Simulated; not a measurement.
**AlAsH (doublet): from Hartree-Fock to the top rungs at a displaced geometry (v1), cc-pVDZ**

Aim: climb from Hartree-Fock through coupled cluster and multireference methods for AlAsH (doublet) at one geometry and basis, and see what each rung misses.

Method: cc-pVDZ, core rule «outside noble gas», up to 19 orbitals frozen; program: unnamed code, Gaussian basis.

To be run: UHF; CCSD(T) on ROHF; CCSD(T) on UHF; BCCD(T) on ROHF; CISD as a restricted active space (open shells left free, so some higher excitations enter); CCSDT(Q) on ROHF; CCSDT(Q) on UHF; CASSCF and MRCISD+Q, 9 electrons in 9 orbitals; CASSCF and NEVPT2, 9 electrons in 9 orbitals.

25 further runs of the same task are left out: 4 for a known fault of the program, 12 that didn't finish, 9 set aside as unsound or not needed. Runs told in other sessions of the task aren't counted.

### 1 What is computed

The geometry is a PBE0/def2-TZVP stationary point (not a proven minimum) with its atoms shifted at random (size 0.040 Å). No spin-orbit coupling is included. The filled d shell of As may be among the frozen orbitals whatever the setting's name suggests.

3 atoms, charge 0, spin multiplicity 2.

Atoms are counted from 1 here; the program's logs count them from 0.

Bond lengths: Al1–As2 2.227 Å, Al1–H3 1.638 Å. Angles: As2–Al1–H3 178.0°.

### 2 UHF

in.yaml

```yaml
crystal:
  periodic: [false, false, false]
  atoms:
    - {symbol: Al, position_ang: [-0.015433, -0.009008, -0.196694]}
    - {symbol: As, position_ang: [-0.016266, -0.025151, 2.030553]}
    - {symbol: H, position_ang: [0.031698, 0.034159, -1.833860]}
basis:
  gaussian: {orbitals: cc-pVDZ}
magnetization: {spin_polarized: true, initial_magnetization: 1}
hamiltonian: {xc: hf}
output: {orbitals: {seedname: orbitals}}
```

Started as:

```sh
dft run in.yaml --threads 1 --pin off --events-out ev --progress --plain --max-ram 2393MiB
```

Further steps of the session: CCSD(T) on ROHF; CCSD(T) on UHF; BCCD(T) on ROHF; CISD as a restricted active space (open shells left free, so some higher excitations enter); CCSDT(Q) on ROHF; CCSDT(Q) on UHF; CASSCF and MRCISD+Q, 9 electrons in 9 orbitals; CASSCF and NEVPT2, 9 electrons in 9 orbitals.

**Question.** What will the summary of the whole plan be? Wanted: UCCSDT(Q) from the RHF energy; RMP2 from UCCSDT(Q); UMP2 from UCCSDT(Q); RCCSD from UCCSDT(Q); RCCSD(T) from UCCSDT(Q); UCCSD(T) from UCCSDT(Q); RCCSDT(Q) from UCCSDT(Q); NEVPT2 valence from UCCSDT(Q); MRCISD+Q valence from UCCSDT(Q).

**Answer**, as computed:

| quantity | value |
| --- | --- |
| UCCSDT(Q) from the ROHF energy | -4.8421 eV |
| RMP2 from UCCSDT(Q) | +982.8 meV |
| UMP2 from UCCSDT(Q) | +1013.0 meV |
| RCCSD from UCCSDT(Q) | +255.0 meV |
| RCCSD(T) from UCCSDT(Q) | +56.8 meV |
| UCCSD(T) from UCCSDT(Q) | +57.5 meV |
| RCCSDT(Q) from UCCSDT(Q) | +4.9 meV |
| NEVPT2 valence from UCCSDT(Q) | +744.4 meV |
| MRCISD+Q valence from UCCSDT(Q) | +14.6 meV |
| levels within 1 kcal/mol (43 meV) | RCCSDT, UCCSDT, RCCSDT(Q), MRCISD+Q valence |
| T1 diagnostic | 0.029 |
| effectively unpaired electrons | 1.06 |

RCCSD(T) lands +56.8 meV from the yardstick (1.2 % of the correlation energy). One determinant dominates. Of the multireference levels listed MRCISD+Q valence comes nearest in total energy (+14.6 meV), which doesn't show that its space is the better one. These misses are within one basis, not against nature; the frozen cores of restricted and unrestricted runs differ, which can shift their rows.

With open shells the CI space here admits some higher excitations, so it is larger than plain CISD.

Time and hardware: 9 timed runs behind this (inputs of 3 atoms) took 8 to 56 s of wall time each (median 23 s), on one thread of Intel Xeon Platinum 8488C. Of these: BCCD(T)/cc-pVDZ, 23 s; CCSD(T)/cc-pVDZ (2 runs), 23 to 41 s each; CCSDT(Q)/cc-pVDZ (2 runs), 39 to 56 s each. The times give a sense of scale, and aren't a controlled comparison. The hosts were shared, and the program was a development build.
